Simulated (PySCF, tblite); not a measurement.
# C8H13As: geometry, infrared bands and NMR shifts

Wanted: the infrared bands and NMR shifts of C8H13As (`CC#C[C@@H]([AsH2])C=C(C)C`), by calculation.

Programs: tblite 0.8.0 and PySCF 2.14.0, with density-fitted response routines of our own. Each step states its level of theory. These are calculated values for one molecule in the gas phase, unless marked as measured. Atoms are numbered from 0 throughout.

## (1) Starting geometry

22 atoms, charge 0, multiplicity 1; geometry from: force field or distance geometry start.

Bonds of the start (Å): C0–C1 1.47, C1–C2 1.20, C2–C3 1.47, C3–As4 1.99, C3–C5 1.52, C5–C6 1.35, C6–C7 1.51, C6–C8 1.50, C0–H9 1.12, C0–H10 1.11, C0–H11 1.10, C3–H12 1.09, As4–H13 1.56, As4–H14 1.57, C5–H15 1.09, C7–H16 1.11, C7–H17 1.11, C7–H18 1.11, C8–H19 1.11, C8–H20 1.11, C8–H21 1.11.

## (2) Relaxing the molecule with GFN2-xTB

The job: settings as JSON, then the geometry in Å.

```
{"job": {"kind": "relax", "xc": "GFN2-xTB", "basis": "xTB"}, "charge": 0, "multiplicity": 1}
C      2.956500     1.789300     1.123600
C      2.096100     0.810000     0.445300
C      1.410900    -0.010800    -0.092900
C      0.548000    -0.987700    -0.776500
As     1.437500    -2.763100    -0.722400
C     -0.798300    -1.079500    -0.084700
C     -1.761200    -0.138900    -0.198400
C     -3.051100    -0.348600     0.550100
C     -1.577400     1.090900    -1.043400
H      2.388400     2.746000     1.231300
H      3.225000     1.415600     2.128700
H      3.861700     1.957200     0.525500
H      0.417200    -0.710600    -1.823300
H      1.800000    -2.645800     0.786700
H      2.810300    -2.164000    -1.187500
H     -0.995200    -1.955800     0.540100
H     -2.857900    -0.417500     1.639800
H     -3.771900     0.473900     0.373700
H     -3.535700    -1.293100     0.210700
H     -2.479700     1.741100    -1.012900
H     -0.730600     1.701200    -0.667300
H     -1.403100     0.809400    -2.100000
```

On the command line:

```sh
$ OMP_NUM_THREADS=1 python probes_run.py task.json out
```

One launch serves the whole session: the jobs run in the order shown.

The program printed:

```text
step      E/eV     max force
  0    -708.11427    1.149
  1    -708.17766    2.502
  2    -708.22981    1.442
  3    -708.26163    0.883
  4    -708.27468    0.239
  5    -708.28125    0.204
  6    -708.28740    0.272
  7    -708.29211    0.167
  8    -708.29433    0.106
  9    -708.29574    0.091
 10    -708.29690    0.085
 11    -708.29773    0.076
 12    -708.29825    0.052
 13    -708.29865    0.056
 14    -708.29908    0.057
 15    -708.29951    0.051
 16    -708.29988    0.052
 17    -708.30019    0.047
 18    -708.30043    0.039
 19    -708.30058    0.032
 20    -708.30069    0.028
 21    -708.30079    0.042
 22    -708.30092    0.049
 23    -708.30107    0.040
 24    -708.30120    0.024
 25    -708.30128    0.023
 26    -708.30136    0.022
 27    -708.30147    0.039
 28    -708.30162    0.048
 29    -708.30179    0.037
 30    -708.30194    0.028
 31    -708.30207    0.027
 32    -708.30222    0.036
 33    -708.30240    0.037
 34    -708.30257    0.027
 35    -708.30271    0.027
 36    -708.30283    0.022
 37    -708.30294    0.026
 38    -708.30304    0.026
 39    -708.30315    0.023
 40    -708.30325    0.026
 41    -708.30335    0.032
 42    -708.30345    0.028
 43    -708.30355    0.021
 44    -708.30362    0.021
 45    -708.30368    0.018
 46    -708.30374    0.017
 47    -708.30381    0.018
 48    -708.30389    0.020
 49    -708.30398    0.024
 50    -708.30410    0.030
 51    -708.30422    0.029
 52    -708.30435    0.027
 53    -708.30449    0.030
 54    -708.30460    0.024
 55    -708.30467    0.022
 56    -708.30473    0.020
 57    -708.30479    0.024
 58    -708.30488    0.032
 59    -708.30498    0.029
 60    -708.30508    0.021
 61    -708.30520    0.022
 62    -708.30537    0.034
 63    -708.30559    0.039
 64    -708.30581    0.037
 65    -708.30600    0.034
 66    -708.30616    0.037
 67    -708.30634    0.039
 68    -708.30651    0.057
 69    -708.30678    0.042
 70    -708.30703    0.035
 71    -708.30734    0.041
 72    -708.30759    0.045
 73    -708.30805    0.055
 74    -708.30831    0.082
 75    -708.30880    0.051
 76    -708.30911    0.046
 77    -708.30983    0.069
 78    -708.31002    0.033
 79    -708.31027    0.024
 80    -708.31061    0.049
 81    -708.31074    0.029
 82    -708.31087    0.026
 83    -708.31140    0.040
 84    -708.31162    0.031
 85    -708.31187    0.033
 86    -708.31205    0.026
 87    -708.31222    0.040
 88    -708.31239    0.040
 89    -708.31252    0.041
 90    -708.31264    0.028
 91    -708.31278    0.030
 92    -708.31299    0.032
 93    -708.31320    0.063
 94    -708.31358    0.062
 95    -708.31395    0.068
 96    -708.31457    0.052
 97    -708.31492    0.056
 98    -708.31515    0.071
 99    -708.31565    0.110
100    -708.31602    0.060
101    -708.31657    0.041
102    -708.31754    0.054
103    -708.31813    0.068
104    -708.31880    0.074
105    -708.31917    0.133
106    -708.32038    0.118
107    -708.32097    0.436
108    -708.32260    0.097
109    -708.32376    0.133
110    -708.32451    0.181
111    -708.32514    0.144
112    -708.32638    0.065
113    -708.32758    0.077
114    -708.32886    0.090
115    -708.32958    0.083
116    -708.33038    0.058
117    -708.33146    0.075
118    -708.33251    0.098
119    -708.33283    0.181
120    -708.33485    0.074
121    -708.33634    0.065
122    -708.33947    0.136
123    -708.34100    0.108
124    -708.34408    0.120
125    -708.34537    0.108
126    -708.34693    0.101
127    -708.34851    0.161
128    -708.35097    0.167
129    -708.35287    0.146
130    -708.35589    0.119
131    -708.35853    0.103
132    -708.35217    0.537
133    -708.36214    0.093
134    -708.36416    0.103
135    -708.36372    0.514
136    -708.36932    0.122
137    -708.37170    0.128
138    -708.37624    0.400
139    -708.38114    0.109
140    -708.38454    0.084
141    -708.38874    0.245
142    -708.39189    0.093
143    -708.39373    0.076
144    -708.39625    0.189
145    -708.39820    0.108
146    -708.40012    0.128
147    -708.40283    0.137
148    -708.40424    0.119
149    -708.40551    0.067
150    -708.40639    0.088
151    -708.40681    0.041
152    -708.40719    0.041
153    -708.40773    0.049
154    -708.40827    0.054
155    -708.40899    0.052
156    -708.40971    0.074
157    -708.41065    0.086
158    -708.41185    0.073
159    -708.41344    0.103
160    -708.41532    0.108
161    -708.41726    0.112
162    -708.41901    0.094
163    -708.42044    0.097
164    -708.42168    0.095
165    -708.42275    0.105
166    -708.42374    0.058
167    -708.42460    0.056
168    -708.42527    0.068
169    -708.42575    0.050
170    -708.42614    0.040
171    -708.42650    0.044
172    -708.42689    0.049
173    -708.42732    0.053
174    -708.42778    0.046
175    -708.42834    0.054
176    -708.42912    0.084
177    -708.43018    0.091
178    -708.43138    0.109
179    -708.43247    0.087
180    -708.43340    0.065
181    -708.43427    0.060
182    -708.43514    0.061
183    -708.43601    0.063
184    -708.43693    0.056
185    -708.43783    0.083
186    -708.43863    0.094
187    -708.43959    0.090
188    -708.44069    0.081
189    -708.44184    0.075
190    -708.44307    0.088
191    -708.44399    0.072
192    -708.44465    0.056
193    -708.44512    0.057
194    -708.44554    0.046
195    -708.44591    0.050
196    -708.44624    0.035
197    -708.44650    0.034
198    -708.44674    0.032
199    -708.44702    0.046
200    -708.44735    0.040
201    -708.44775    0.057
202    -708.44820    0.063
203    -708.44864    0.067
204    -708.44934    0.072
205    -708.45040    0.096
206    -708.45196    0.102
207    -708.45394    0.101
208    -708.45584    0.115
209    -708.45665    0.180
210    -708.45868    0.112
211    -708.45999    0.085
212    -708.46147    0.066
213    -708.46240    0.117
214    -708.46335    0.107
215    -708.46419    0.065
216    -708.46490    0.147
217    -708.46555    0.062
218    -708.46617    0.072
219    -708.46665    0.084
220    -708.46704    0.052
221    -708.46735    0.044
222    -708.46755    0.047
223    -708.46778    0.053
224    -708.46803    0.035
225    -708.46825    0.033
226    -708.46838    0.036
227    -708.46847    0.032
228    -708.46854    0.016
229    -708.46860    0.018
230    -708.46865    0.019
231    -708.46870    0.019
232    -708.46876    0.018
233    -708.46883    0.025
234    -708.46892    0.028
235    -708.46902    0.032
236    -708.46910    0.022
237    -708.46918    0.020
238    -708.46925    0.027
239    -708.46932    0.021
240    -708.46937    0.018
241    -708.46941    0.013
242    -708.46945    0.015
243    -708.46952    0.022
244    -708.46961    0.025
245    -708.46973    0.025
246    -708.46988    0.024
247    -708.47004    0.026
248    -708.47019    0.034
249    -708.47034    0.034
250    -708.47046    0.036
251    -708.47058    0.032
252    -708.47070    0.040
253    -708.47084    0.032
254    -708.47094    0.019
255    -708.47102    0.016
256    -708.47106    0.015
257    -708.47109    0.016
258    -708.47112    0.013
259    -708.47113    0.008
```

Relaxation path: (not every step is listed)

| step | energy from step 0 (eV) | largest force (eV/Å) |
| --- | --- | --- |
| 0 | 0.0000 | 1.1491 |
| 1 | -0.0634 | 2.5024 |
| 2 | -0.1155 | 1.4423 |
| 3 | -0.1474 | 0.8828 |
| 4 | -0.1604 | 0.2389 |
| 5 | -0.1670 | 0.2037 |
| 6 | -0.1731 | 0.2716 |
| 7 | -0.1778 | 0.1665 |
| 8 | -0.1801 | 0.1056 |
| 32 | -0.1880 | 0.0364 |
| 56 | -0.1905 | 0.0195 |
| 80 | -0.1963 | 0.0487 |
| 104 | -0.2045 | 0.0736 |
| 128 | -0.2367 | 0.1675 |
| 152 | -0.2929 | 0.0409 |
| 176 | -0.3148 | 0.0835 |
| 200 | -0.3331 | 0.0402 |
| 224 | -0.3538 | 0.0354 |
| 248 | -0.3559 | 0.0341 |
| 254 | -0.3567 | 0.0193 |
| 255 | -0.3567 | 0.0157 |
| 256 | -0.3568 | 0.0154 |
| 257 | -0.3568 | 0.0160 |
| 258 | -0.3569 | 0.0127 |
| 259 | -0.3569 | 0.0079 |

Close pairs (by a distance rule), those that changed most:

| bond | before (Å) | after (Å) | change (Å) |
| --- | --- | --- | --- |
| As4–H14 | 1.568 | 1.504 | -0.065 |
| As4–H13 | 1.556 | 1.499 | -0.057 |
| C3–As4 | 1.986 | 2.032 | +0.046 |
| C2–C3 | 1.472 | 1.443 | -0.029 |
| C0–H9 | 1.118 | 1.090 | -0.027 |
| C7–H18 | 1.114 | 1.090 | -0.024 |
| C7–H16 | 1.109 | 1.087 | -0.022 |
| C8–H19 | 1.113 | 1.091 | -0.022 |

The next job starts from the end point, and lists it.

## (3) Infrared spectrum with GFN2-xTB

The job: settings as JSON, then the geometry in Å.

```
{"job": {"kind": "ir", "xc": "GFN2-xTB", "basis": "xTB"}, "charge": 0, "multiplicity": 1}
C      3.585902     1.455523     1.769524
C      2.524208     0.919898     0.942768
C      1.643623     0.492430     0.247889
C      0.570273    -0.047996    -0.550504
As     1.078141    -1.889757    -1.243239
C     -0.700138    -0.160764     0.229313
C     -1.916210    -0.203370    -0.308405
C     -3.152077    -0.313919     0.532124
C     -2.134199    -0.136024    -1.793138
H      3.267573     2.391233     2.230127
H      3.843363     0.745223     2.555695
H      4.471954     1.645188     1.163343
H      0.425192     0.576662    -1.441714
H      1.551347    -2.374074     0.094625
H      2.487150    -1.484114    -1.576891
H     -0.581509    -0.215640     1.304504
H     -2.907359    -0.345177     1.590824
H     -3.807412     0.538207     0.350288
H     -3.704239    -1.217856     0.274451
H     -1.859043     0.845651    -2.181215
H     -1.520060    -0.882907    -2.306294
H     -3.176891    -0.319031    -2.038010
```

The program printed:

```text
mode    cm-1     km/mol
  1     -14.1      0.02
  2      54.6      0.18
  3      66.3      0.19
  4      89.5      0.02
  5      99.8      0.63
  6     119.1      0.30
  7     143.3      0.08
  8     162.8      0.98
  9     217.0      0.86
 10     240.1      5.03
 11     267.6      3.35
 12     270.7      4.09
 13     335.0      1.75
 14     353.9      3.08
 15     437.2      0.48
 16     462.6      0.69
 17     482.4      1.17
 18     568.2     16.79
 19     701.7     30.17
 20     733.2     21.10
 21     826.1     14.36
 22     841.2      3.61
 23     870.9      2.21
 24     985.6      1.22
 25     989.7      1.07
 26    1013.1    122.94
 27    1024.8      3.29
 28    1027.9      6.45
 29    1040.1      6.54
 30    1066.7      6.57
 31    1088.6     16.97
 32    1122.5     17.27
 33    1184.3     13.17
 34    1198.5     26.37
 35    1269.4     20.98
 36    1333.2     18.64
 37    1393.0      0.98
 38    1395.9      8.64
 39    1404.9      1.69
 40    1461.6      3.93
 41    1462.2      4.41
 42    1476.9      5.35
 43    1480.1      5.67
 44    1485.6      0.86
 45    1491.0      1.09
 46    1713.3      5.58
 47    1919.4    759.64
 48    1949.9    584.31
 49    2395.3      0.53
 50    2860.7     42.93
 51    2936.7     48.12
 52    2988.0     12.38
 53    2991.8     31.91
 54    2992.5     37.83
 55    2994.9     28.06
 56    3004.0     46.69
 57    3006.4     33.66
 58    3040.9      0.98
 59    3047.1     57.32
 60    3049.2     43.67
```

Which atoms move in the most intense modes:

| cm⁻¹ | km/mol | atoms |
| --- | --- | --- |
| 1013 | 122.9 | H13 49 %, H14 49 % |
| 1919 | 759.6 | H14 97 % |
| 1950 | 584.3 | H13 97 % |
| 2861 | 42.9 | H12 93 % |
| 2937 | 48.1 | H20 91 % |
| 3004 | 46.7 | H11 46 %, H10 28 %, H9 23 % |
| 3047 | 57.3 | H15 61 %, H16 25 % |
| 3049 | 43.7 | H21 83 % |

## (4) Shielding tensors: PBE0/pcSseg-1

Same as in step 3 but for these lines:

```diff
@@ -1,2 +1,2 @@
-{"job": {"kind": "ir", "xc": "GFN2-xTB", "basis": "xTB"}, "charge": 0, "multiplicity": 1}
+{"job": {"kind": "nmr", "xc": "PBE0", "basis": "pcSseg-1"}, "charge": 0, "multiplicity": 1}
 C      3.585902     1.455523     1.769524
```

Method: GIAO PBE0/pcSseg-1 NMR shielding, non-relativistic, gas phase.

The program printed:

```text
coarse grid: 80912 points
cycle   1  E = -2547.4574082618  dE =  1.879e-01  |g| = 8.097e-01  |ddm| = 4.690e+00
cycle   2  E = -2547.4601150489  dE = -2.707e-03  |g| = 6.601e-01  |ddm| = 1.351e+00
cycle   3  E = -2547.5271837573  dE = -6.707e-02  |g| = 1.122e-01  |ddm| = 7.709e-01
cycle   4  E = -2547.5296678851  dE = -2.484e-03  |g| = 4.397e-02  |ddm| = 1.888e-01
cycle   5  E = -2547.5300991358  dE = -4.313e-04  |g| = 1.783e-02  |ddm| = 5.279e-02
cycle   6  E = -2547.5301762228  dE = -7.709e-05  |g| = 4.660e-03  |ddm| = 2.006e-02
cycle   7  E = -2547.5301810322  dE = -4.809e-06  |g| = 8.554e-04  |ddm| = 4.239e-03
final grid: 172576 points
cycle   8  E = -2547.5301745469  dE = -2.519e-08  |g| = 1.055e-03  |ddm| = 6.992e-03
cycle   9  E = -2547.5301741722  dE =  3.747e-07  |g| = 1.647e-03  |ddm| = 3.004e-03
cycle  10  E = -2547.5301747998  dE = -6.276e-07  |g| = 3.570e-04  |ddm| = 1.710e-03
cycle  11  E = -2547.5301748329  dE = -3.306e-08  |g| = 4.927e-05  |ddm| = 3.990e-04
cycle  12  E = -2547.5301748333  dE = -4.297e-10  |g| = 1.525e-05  |ddm| = 4.970e-05
converged SCF energy = -2547.5301748333

GIAO shielding tensors (ppm)
atom      isotropic    diamagn.    paramagn.     s11        s22        s33       span
  0 C      181.728     254.301     -72.573    174.297    174.678    196.211     21.913
  1 C      101.052     270.915    -169.863     22.680     39.771    240.707    218.027
  2 C       96.255     258.033    -161.777     -4.098     10.871    281.993    286.091
  3 C      161.426     250.232     -88.806    147.385    164.445    172.447     25.063
  4 As    1552.563    2875.969   -1323.406   1267.087   1476.048   1914.555    647.468
  5 C       53.218     258.171    -204.953    -48.058     85.521    122.191    170.249
  6 C       45.763     262.730    -216.967    -67.739     45.250    159.780    227.519
  7 C      157.581     246.822     -89.242    136.319    149.821    186.601     50.282
  8 C      167.495     248.634     -81.138    157.463    160.812    184.211     26.747
  9 H       29.664      30.066      -0.401     24.217     27.912     36.864     12.647
 10 H       29.643      29.644      -0.001     24.309     28.278     36.342     12.033
 11 H       29.683      27.383       2.300     24.327     28.032     36.691     12.364
 12 H       28.516      33.219      -4.702     23.919     28.814     32.816      8.896
 13 H       28.283      30.774      -2.491     22.469     24.992     37.388     14.918
 14 H       28.014      30.333      -2.319     20.944     24.540     38.557     17.613
 15 H       26.017      36.115     -10.098     22.727     24.925     30.399      7.671
 16 H       29.976      30.797      -0.822     25.642     29.366     34.919      9.278
 17 H       29.771      28.720       1.051     26.038     27.691     35.583      9.545
 18 H       29.812      28.539       1.273     26.255     27.832     35.347      9.092
 19 H       29.879      30.705      -0.826     25.741     28.405     35.490      9.748
 20 H       29.423      30.670      -1.247     23.708     30.693     33.867     10.159
 21 H       30.314      29.307       1.008     25.744     29.401     35.797     10.053
```

Run time: 1.8 min. Hardware: 1 thread of Arm Neoverse N1, shared host; peak memory 1.1 GiB.

Shifts follow as δ = σ(reference) − σ, with reference shieldings (ppm) from runs at the same level and on the same kind of geometry: 1H TMS 31.72, 13C TMS 186.9, 75As AsH3 1989. The references are single molecules in the gas phase. Shifts against hydride references such as AlH4− lie on their own scale. Atoms listed in one row are averaged.

| atoms | environment | σ (ppm) | δ (ppm) |
| --- | --- | --- | --- |
| C6 | fully substituted alkene carbon | 45.8 | 141.2 |
| C5 | alkene CH | 53.2 | 133.7 |
| C2 | alkyne carbon | 96.3 | 90.7 |
| C1 | alkyne carbon | 101.1 | 85.9 |
| C7 | allylic methyl carbon | 157.6 | 29.3 |
| C3 | allylic sp3 CH bonded to As | 161.4 | 25.5 |
| C8 | allylic methyl carbon | 167.5 | 19.4 |
| C0 | propargylic methyl carbon | 181.7 | 5.2 |
| H15 | hydrogen on an alkene CH | 26.02 | 5.70 |
| H13, H14 | hydrogen on an arsenic bonded to C | 28.15 | 3.57 |
| H12 | hydrogen on an allylic sp3 CH bonded to As | 28.52 | 3.20 |
| H9, H10, H11 | hydrogen on a propargylic methyl carbon | 29.66 | 2.05 |
| H16, H17, H18 | hydrogen on an allylic methyl carbon | 29.85 | 1.86 |
| H19, H20, H21 | hydrogen on an allylic methyl carbon | 29.87 | 1.84 |
| As4 | arsenic bonded to C, 2 H | 1553 | 436 |

Charges from the same density, by scheme (e):

| atoms | Mulliken | IAO | Hirshfeld | ESP fit |
| --- | --- | --- | --- | --- |
| C0 | -0.19 | -0.43 | -0.10 | -0.56 |
| C1 | -0.37 | -0.07 | -0.06 | 0.36 |
| C2 | 0.21 | -0.08 | -0.07 | -0.78 |
| C3 | -0.49 | -0.27 | -0.06 | 0.63 |
| As4 | 0.05 | 0.21 | 0.14 | -0.22 |
| C5 | 0.00 | -0.18 | -0.07 | -0.54 |
| C6 | -0.41 | 0.02 | 0.01 | 0.30 |
| C7 | -0.15 | -0.42 | -0.12 | -0.55 |
| C8 | -0.19 | -0.43 | -0.12 | -0.29 |

Mayer bond orders: C0–C1 1.24, C1–C2 2.52, C2–C3 1.03, C3–As4 0.95, C3–C5 1.00, C5–C6 1.85, C6–C7 1.08, C6–C8 1.05.

## (5) Summary of results

| quantity | value |
| --- | --- |
| strongest single infrared mode (GFN2-xTB) | 1919 cm⁻¹, 760 km/mol |
| zero-point energy (GFN2-xTB) | 109.5 kcal/mol |
| 13C shifts against TMS (PBE0/pcSseg-1) | 141.2, 133.7, 90.7, 85.9, 29.3, 25.5, 19.4, 5.2 ppm |
| 1H shifts against TMS (PBE0/pcSseg-1, means over atoms taken as alike) | 5.70, 3.57, 3.20, 2.05, 1.86, 1.84 ppm |
| 75As shifts against AsH3 (PBE0/pcSseg-1) | 436 ppm |

The optimisation took 259 steps and gained 0.357 eV; among the close pairs (by a distance rule), As4–H14 changed most, from 1.568 to 1.504 Å. The lowest mode is slightly imaginary (14i cm⁻¹), a soft motion within the noise of the Hessian, so the minimum is not strictly shown. The strongest single mode, at 1919 cm⁻¹, moves mainly H14. GFN2-xTB is a fitted tight-binding method: band positions and strengths are rough. Its intensities can rank the bands wrongly. H15 (hydrogen on an alkene CH) lies farthest downfield among hydrogen, at 5.70 ppm; olefinic region. At PBE0/pcSseg-1: Shielding is most anisotropic at As4 (span 647 ppm, paramagnetic term -1323 ppm). Spin-orbit coupling is left out, which matters for shieldings and couplings at and beside the heavy atoms.
